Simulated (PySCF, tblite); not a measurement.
**C5H12SeSi2: geometry, infrared bands and NMR shifts**

What infrared bands and NMR shifts should C5H12SeSi2 (`CC1=CC[Si@]1([SeH])C[SiH3]`) show?

Programs: tblite 0.8.0 and PySCF 2.14.0, with density-fitted response routines of our own. Each step states its level of theory. These are calculated values for one molecule in the gas phase, unless marked as measured. Atoms count from 0, in the outputs and in this text.

### 1 The starting structure

20 atoms, charge 0, multiplicity 1; geometry from: force field or distance geometry start.

Bonds of the start (Å): C0–C1 1.51, C1–C2 1.38, C2–C3 1.52, C3–Si4 1.73, Si4–Se5 2.27, Si4–C6 1.88, C6–Si7 1.87, Si4–C1 1.83, C0–H8 1.11, C0–H9 1.12, C0–H10 1.11, C2–H11 1.10, C3–H12 1.12, C3–H13 1.10, Se5–H14 1.54, C6–H15 1.10, C6–H16 1.11, Si7–H17 1.47, Si7–H18 1.47, Si7–H19 1.47.

### 2 Geometry optimisation with GFN2-xTB

What the job is given:

```
{"job": {"kind": "relax", "xc": "GFN2-xTB", "basis": "xTB"}, "charge": 0, "multiplicity": 1}
C     -0.303500    -2.152700     1.106800
C     -0.960700    -0.904200     0.580000
C     -2.260100    -0.600100     0.244800
C     -1.981600     0.841100    -0.145700
Si    -0.287400     0.758400     0.197500
Se     0.380700     1.949800     2.012500
C      0.807400     0.825800    -1.327500
Si     2.496200     0.126000    -0.919300
H      0.770100    -1.968200     1.298500
H     -0.805700    -2.453800     2.060700
H     -0.422500    -2.964600     0.358600
H     -3.190600    -1.177600     0.250700
H     -2.512500     1.544900     0.544700
H     -2.190800     1.017600    -1.213500
H      0.389600     3.248800     1.182700
H      0.343100     0.229200    -2.126700
H      0.916600     1.879800    -1.648800
H      3.358200     0.241800    -2.102200
H      2.362600    -1.296300    -0.563200
H      3.085900     0.865000     0.206300
```

Launch:

```console
> OMP_NUM_THREADS=1 python probes_run.py task.json out
```

One launch serves the whole session: the jobs run in the order shown.

What it wrote:

```text
step      E/eV     max force
  0    -635.94819    7.092
  1    -636.55379    1.359
  2    -636.67458    0.940
  3    -636.79425    0.715
  4    -636.83246    0.590
  5    -636.90256    0.809
  6    -636.93991    0.470
  7    -636.95421    0.274
  8    -636.96630    0.217
  9    -636.97842    0.331
 10    -636.99225    0.427
 11    -637.00398    0.352
 12    -637.01214    0.237
 13    -637.01879    0.204
 14    -637.02612    0.289
 15    -637.03356    0.341
 16    -637.03929    0.240
 17    -637.04260    0.106
 18    -637.04428    0.085
 19    -637.04542    0.126
 20    -637.04657    0.123
 21    -637.04767    0.089
 22    -637.04864    0.086
 23    -637.04943    0.064
 24    -637.05012    0.078
 25    -637.05084    0.073
 26    -637.05171    0.076
 27    -637.05273    0.075
 28    -637.05389    0.087
 29    -637.05503    0.078
 30    -637.05601    0.073
 31    -637.05684    0.079
 32    -637.05768    0.069
 33    -637.05863    0.079
 34    -637.05961    0.074
 35    -637.06045    0.082
 36    -637.06118    0.078
 37    -637.06193    0.069
 38    -637.06277    0.066
 39    -637.06355    0.058
 40    -637.06409    0.052
 41    -637.06449    0.045
 42    -637.06488    0.048
 43    -637.06530    0.046
 44    -637.06566    0.041
 45    -637.06590    0.029
 46    -637.06606    0.023
 47    -637.06618    0.022
 48    -637.06629    0.021
 49    -637.06640    0.025
 50    -637.06653    0.030
 51    -637.06674    0.037
 52    -637.06706    0.050
 53    -637.06743    0.060
 54    -637.06779    0.055
 55    -637.06811    0.040
 56    -637.06843    0.042
 57    -637.06873    0.040
 58    -637.06897    0.036
 59    -637.06918    0.034
 60    -637.06942    0.035
 61    -637.06972    0.045
 62    -637.07003    0.038
 63    -637.07025    0.030
 64    -637.07039    0.027
 65    -637.07059    0.039
 66    -637.07099    0.053
 67    -637.07167    0.072
 68    -637.07247    0.068
 69    -637.07310    0.047
 70    -637.07362    0.058
 71    -637.07406    0.078
 72    -637.07472    0.084
 73    -637.07583    0.082
 74    -637.07784    0.100
 75    -637.07923    0.093
 76    -637.08072    0.137
 77    -637.08067    0.204
 78    -637.08358    0.118
 79    -637.08506    0.079
 80    -637.08713    0.087
 81    -637.08897    0.084
 82    -637.09065    0.105
 83    -637.09256    0.085
 84    -637.09163    0.255
 85    -637.09476    0.068
 86    -637.09551    0.058
 87    -637.09688    0.066
 88    -637.09734    0.064
 89    -637.09869    0.073
 90    -637.09958    0.069
 91    -637.10050    0.076
 92    -637.10138    0.053
 93    -637.10201    0.093
 94    -637.10266    0.079
 95    -637.10328    0.060
 96    -637.10427    0.082
 97    -637.10499    0.082
 98    -637.10585    0.073
 99    -637.10667    0.068
100    -637.10778    0.080
101    -637.10923    0.093
102    -637.10933    0.165
103    -637.11140    0.097
104    -637.11221    0.087
105    -637.11325    0.080
106    -637.11380    0.053
107    -637.11442    0.048
108    -637.11471    0.044
109    -637.11499    0.044
110    -637.11539    0.045
111    -637.11584    0.048
112    -637.11614    0.042
113    -637.11627    0.040
114    -637.11638    0.020
115    -637.11646    0.016
116    -637.11655    0.015
117    -637.11664    0.022
118    -637.11673    0.025
119    -637.11684    0.025
120    -637.11695    0.027
121    -637.11706    0.026
122    -637.11715    0.024
123    -637.11726    0.024
124    -637.11740    0.027
125    -637.11758    0.031
126    -637.11777    0.025
127    -637.11792    0.024
128    -637.11802    0.026
129    -637.11811    0.024
130    -637.11824    0.027
131    -637.11841    0.030
132    -637.11862    0.031
133    -637.11885    0.034
134    -637.11907    0.048
135    -637.11931    0.040
136    -637.11952    0.029
137    -637.11976    0.026
138    -637.11991    0.031
139    -637.12018    0.032
140    -637.12042    0.032
141    -637.12055    0.039
142    -637.12071    0.041
143    -637.12084    0.028
144    -637.12108    0.021
145    -637.12125    0.026
146    -637.12143    0.024
147    -637.12155    0.021
148    -637.12166    0.027
149    -637.12179    0.030
150    -637.12198    0.032
151    -637.12225    0.046
152    -637.12257    0.049
153    -637.12292    0.034
154    -637.12319    0.055
155    -637.12310    0.068
156    -637.12351    0.033
157    -637.12362    0.030
158    -637.12384    0.033
159    -637.12401    0.028
160    -637.12420    0.022
161    -637.12430    0.017
162    -637.12436    0.012
163    -637.12441    0.013
164    -637.12446    0.022
165    -637.12451    0.016
166    -637.12455    0.014
167    -637.12459    0.014
168    -637.12463    0.016
169    -637.12470    0.017
170    -637.12481    0.023
171    -637.12496    0.028
172    -637.12512    0.028
173    -637.12531    0.030
174    -637.12550    0.030
175    -637.12560    0.070
176    -637.12586    0.032
177    -637.12606    0.030
178    -637.12628    0.024
179    -637.12644    0.020
180    -637.12660    0.026
181    -637.12661    0.045
182    -637.12673    0.031
183    -637.12677    0.031
184    -637.12689    0.023
185    -637.12693    0.022
186    -637.12704    0.020
187    -637.12709    0.016
188    -637.12715    0.016
189    -637.12722    0.016
190    -637.12730    0.022
191    -637.12738    0.016
192    -637.12743    0.015
193    -637.12746    0.012
194    -637.12748    0.009
```

The steps of the relaxation: (not every step is listed)

```tsv
step	energy from step 0 (eV)	largest force (eV/Å)
0	0.0000	7.0921
1	-0.6056	1.3586
2	-0.7264	0.9403
3	-0.8461	0.7147
4	-0.8843	0.5904
5	-0.9544	0.8087
6	-0.9917	0.4705
7	-1.0060	0.2736
8	-1.0181	0.2166
26	-1.1035	0.0765
44	-1.1175	0.0412
62	-1.1218	0.0383
80	-1.1389	0.0871
98	-1.1577	0.0725
116	-1.1684	0.0154
134	-1.1709	0.0480
152	-1.1744	0.0485
170	-1.1766	0.0227
188	-1.1790	0.0162
189	-1.1790	0.0164
190	-1.1791	0.0222
191	-1.1792	0.0156
192	-1.1792	0.0151
193	-1.1793	0.0118
194	-1.1793	0.0094
```

Close pairs (by a distance rule), those that changed most:

```tsv
bond	before (Å)	after (Å)	change (Å)
C3–Si4	1.731	1.930	+0.199
Se5–H14	1.541	1.433	-0.108
C1–Si4	1.834	1.902	+0.068
Si4–Se5	2.272	2.315	+0.044
C1–C2	1.376	1.335	-0.041
C3–H12	1.120	1.089	-0.031
C0–H9	1.119	1.089	-0.030
C6–Si7	1.873	1.901	+0.028
```

The final coordinates are the input of the step that follows.

### 3 Harmonic vibrations with GFN2-xTB

What the job is given:

```
{"job": {"kind": "ir", "xc": "GFN2-xTB", "basis": "xTB"}, "charge": 0, "multiplicity": 1}
C     -0.370822    -2.095600     1.293872
C     -0.975333    -0.887804     0.673152
C     -2.245268    -0.633118     0.348180
C     -2.279426     0.753511    -0.228169
Si    -0.374649     0.814544     0.074596
Se     0.203314     2.329230     1.727413
C      0.846040     0.976168    -1.373128
Si     2.542956     0.178417    -1.059251
H      0.124106    -1.828116     2.227149
H     -1.131804    -2.846322     1.500941
H      0.380646    -2.526200     0.632450
H     -3.109836    -1.268893     0.464239
H     -2.889995     1.444002     0.351848
H     -2.626041     0.785485    -1.259176
H      1.600075     2.301134     1.407223
H      0.399786     0.528017    -2.258244
H      0.981581     2.034748    -1.590470
H      3.428361     0.490240    -2.182322
H      2.384837    -1.269478    -0.930432
H      3.106324     0.730712     0.177091
```

What it wrote:

```text
mode    cm-1     km/mol
  1      37.0      0.21
  2      64.6      1.16
  3      77.8      4.88
  4      85.0      4.99
  5      95.4      2.95
  6     103.3      1.90
  7     123.2      1.61
  8     144.5      2.07
  9     189.5      2.05
 10     232.6      0.55
 11     270.9      7.60
 12     313.7     13.54
 13     388.3     49.80
 14     488.5     34.26
 15     499.3     17.99
 16     551.6     35.08
 17     591.2      9.94
 18     599.6     24.42
 19     680.0     34.19
 20     703.6    120.17
 21     740.3    113.43
 22     746.0     71.06
 23     780.7    240.02
 24     784.2    238.72
 25     792.4    438.77
 26     816.2      8.40
 27     830.6     82.20
 28     981.5      2.78
 29    1009.1      2.17
 30    1017.1      5.47
 31    1018.8     12.79
 32    1062.4      4.25
 33    1119.2     81.60
 34    1161.8      6.64
 35    1196.7     21.03
 36    1221.2      0.43
 37    1393.1      4.19
 38    1436.5      1.22
 39    1462.9      2.37
 40    1472.3      6.09
 41    1478.8      3.89
 42    1666.9      1.93
 43    2096.0    344.12
 44    2231.2    300.19
 45    2264.0    340.62
 46    2274.9    227.16
 47    2977.9     36.69
 48    2986.0     22.42
 49    2995.0     37.80
 50    2996.6     23.82
 51    3000.2     26.22
 52    3009.9     20.50
 53    3017.6     32.64
 54    3065.3     90.38
```

Which atoms move in the most intense modes:

```tsv
cm⁻¹	km/mol	atoms
704	120.2	C6 23 %, H16 20 %, H15 13 %, C3 12 %
781	240.0	H18 57 %, H17 22 %, H19 15 %
784	238.7	H19 41 %, H17 32 %, H18 16 %
792	438.8	H19 33 %, H17 33 %, Si7 14 %, H18 13 %
2096	344.1	H14 99 %
2231	300.2	H19 96 %
2264	340.6	H17 95 %
2275	227.2	H18 96 %
```

### 4 Shielding tensors: PBE0/pcSseg-1

Same as in step 3 but for these lines:

```diff
@@ -1,2 +1,2 @@
-{"job": {"kind": "ir", "xc": "GFN2-xTB", "basis": "xTB"}, "charge": 0, "multiplicity": 1}
+{"job": {"kind": "nmr", "xc": "PBE0", "basis": "pcSseg-1"}, "charge": 0, "multiplicity": 1}
 C     -0.370822    -2.095600     1.293872
```

With the program's defaults for keys left out, this is: GIAO PBE0/pcSseg-1 NMR shielding, non-relativistic, gas phase.

What it wrote:

```text
coarse grid: 75720 points
cycle   1  E = -3177.1524924682  dE = -2.661e-01  |g| = 8.123e-01  |ddm| = 4.206e+00
cycle   2  E = -3177.1386730649  dE =  1.382e-02  |g| = 6.526e-01  |ddm| = 1.044e+00
cycle   3  E = -3177.2228856753  dE = -8.421e-02  |g| = 1.523e-01  |ddm| = 7.463e-01
cycle   4  E = -3177.2290168728  dE = -6.131e-03  |g| = 3.584e-02  |ddm| = 2.076e-01
cycle   5  E = -3177.2293137423  dE = -2.969e-04  |g| = 1.554e-02  |ddm| = 5.384e-02
cycle   6  E = -3177.2293696002  dE = -5.586e-05  |g| = 3.741e-03  |ddm| = 1.733e-02
cycle   7  E = -3177.2293730804  dE = -3.480e-06  |g| = 1.140e-03  |ddm| = 4.519e-03
final grid: 157432 points
cycle   8  E = -3177.2293549529  dE =  2.762e-07  |g| = 1.629e-03  |ddm| = 3.080e-03
cycle   9  E = -3177.2293538463  dE =  1.107e-06  |g| = 2.632e-03  |ddm| = 3.706e-03
cycle  10  E = -3177.2293555623  dE = -1.716e-06  |g| = 3.018e-04  |ddm| = 2.437e-03
cycle  11  E = -3177.2293555839  dE = -2.169e-08  |g| = 1.783e-05  |ddm| = 3.080e-04
cycle  12  E = -3177.2293555840  dE = -8.777e-11  |g| = 5.773e-06  |ddm| = 3.071e-05
converged SCF energy = -3177.2293555840

GIAO shielding tensors (ppm)
atom      isotropic    diamagn.    paramagn.     s11        s22        s33       span
  0 C      165.813     246.844     -81.031    151.843    158.443    187.154     35.311
  1 C       22.733     263.401    -240.669    -70.779      8.724    130.252    201.031
  2 C       37.639     258.816    -221.177    -75.792     48.953    139.755    215.547
  3 C      157.530     257.492     -99.962    146.418    152.600    173.572     27.154
  4 Si     328.033     879.829    -551.796    281.674    329.662    372.763     91.088
  5 Se    2181.190    3002.741    -821.551   1993.450   2094.608   2455.513    462.063
  6 C      186.801     259.558     -72.757    167.508    190.194    202.701     35.193
  7 Si     426.656     879.982    -453.326    404.953    412.409    462.605     57.652
  8 H       29.734      29.608       0.127     25.517     29.387     34.299      8.782
  9 H       29.825      28.811       1.014     25.692     28.024     35.758     10.066
 10 H       29.870      30.604      -0.734     25.189     29.569     34.852      9.663
 11 H       24.867      33.545      -8.678     23.757     24.053     26.791      3.033
 12 H       29.690      31.523      -1.833     25.911     28.458     34.703      8.792
 13 H       29.744      32.208      -2.464     26.670     27.359     35.204      8.533
 14 H       31.292      32.269      -0.977     20.391     27.247     46.238     25.847
 15 H       31.340      32.841      -1.502     25.783     28.805     39.431     13.647
 16 H       31.444      30.968       0.476     26.657     29.694     37.981     11.325
 17 H       27.576      28.360      -0.784     23.779     24.875     34.074     10.295
 18 H       27.685      29.938      -2.252     23.672     26.775     32.609      8.937
 19 H       27.663      29.956      -2.293     23.334     28.538     31.117      7.783
```

Run time: 50 s. Hardware: 1 thread of Arm Neoverse V2, shared host; peak memory 1 GiB.

Shifts follow as δ = σ(reference) − σ, with reference shieldings (ppm) from runs at the same level and on the same kind of geometry: 1H TMS 31.72, 13C TMS 186.9, 29Si TMS 349.2, 77Se Me2Se 1758. The references are single molecules in the gas phase. Atoms listed in one row are averaged.

```tsv
atoms	environment	σ (ppm)	δ (ppm)
C1	fully substituted alkene carbon	22.7	164.2
C2	alkene CH	37.6	149.3
C3	allylic sp3 CH2 bonded to Si	157.5	29.4
C0	allylic methyl carbon	165.8	21.1
C6	sp3 CH2 bonded to 2 Si	186.8	0.1
H11	hydrogen on an alkene CH	24.87	6.85
H17, H18, H19	hydrogen on a silicon bonded to C	27.64	4.08
H12	hydrogen on an allylic sp3 CH2 bonded to Si	29.69	2.03
H13	hydrogen on an allylic sp3 CH2 bonded to Si	29.74	1.97
H8, H9, H10	hydrogen on an allylic methyl carbon	29.81	1.91
H14	hydrogen on a selenium bonded to Si	31.29	0.42
H15	hydrogen on an sp3 CH2 bonded to 2 Si	31.34	0.38
H16	hydrogen on an sp3 CH2 bonded to 2 Si	31.44	0.27
Si4	silicon bonded to 3 C, Se, in a 4-membered ring	328.0	21.1
Si7	silicon bonded to C, 3 H	426.7	-77.5
Se5	selenium bonded to Si, H	2181	-423
```

The run also stored atomic charges by several schemes (e):

```tsv
atoms	Mulliken	IAO	Hirshfeld	ESP fit
C0	-0.15	-0.43	-0.12	-0.66
C1	-0.52	-0.26	-0.09	0.03
C2	-0.11	-0.14	-0.04	0.03
C3	-0.48	-0.53	-0.17	-0.42
Si4	1.08	0.89	0.34	0.31
Se5	-0.44	-0.24	-0.11	-0.29
C6	-0.85	-0.82	-0.25	-0.52
Si7	0.49	0.61	0.32	0.40
```

Mayer bond orders: C0–C1 1.05, C1–C2 1.80, C2–C3 1.01, C3–Si4 0.91, Si4–Se5 0.94, Si4–C6 0.92, C6–Si7 0.91, Si4–C1 0.86.

Ring of atoms C1, C2, C3, Si4: NICS(0) -0.2, NICS(1) -2.6, NICS(1)zz 3.0 ppm (means of both faces).

### 5 Results

| quantity | value |
| --- | --- |
| strongest single infrared mode (GFN2-xTB) | 792 cm⁻¹, 439 km/mol |
| zero-point energy (GFN2-xTB) | 90.6 kcal/mol |
| 13C shifts against TMS (PBE0/pcSseg-1) | 164.2, 149.3, 29.4, 21.1, 0.1 ppm |
| 1H shifts against TMS (PBE0/pcSseg-1, means over atoms taken as alike) | 6.85, 4.08, 2.03, 1.97, 1.91, 0.42, 0.38, 0.27 ppm |
| 29Si shifts against TMS (PBE0/pcSseg-1) | 21.1, -77.5 ppm |
| 77Se shifts against Me2Se (PBE0/pcSseg-1) | -423 ppm |

The optimisation took 194 steps and gained 1.179 eV; among the close pairs (by a distance rule), C3–Si4 changed most, from 1.731 to 1.930 Å. No mode is imaginary among the 54: a minimum at this level. The strongest single mode, at 792 cm⁻¹, is carried by H19, H17, Si7, H18. Unscaled tight-binding wavenumbers are off by several per cent, some by more. Its intensities can rank the bands wrongly. The most deshielded hydrogen is H11 (hydrogen on an alkene CH), at 6.85 ppm: olefinic region. At PBE0/pcSseg-1: The widest tensor belongs to Se5: span 462 ppm, with a paramagnetic part of -822 ppm. Spin-orbit coupling is left out, which matters for shieldings and couplings at and beside the heavy atoms.
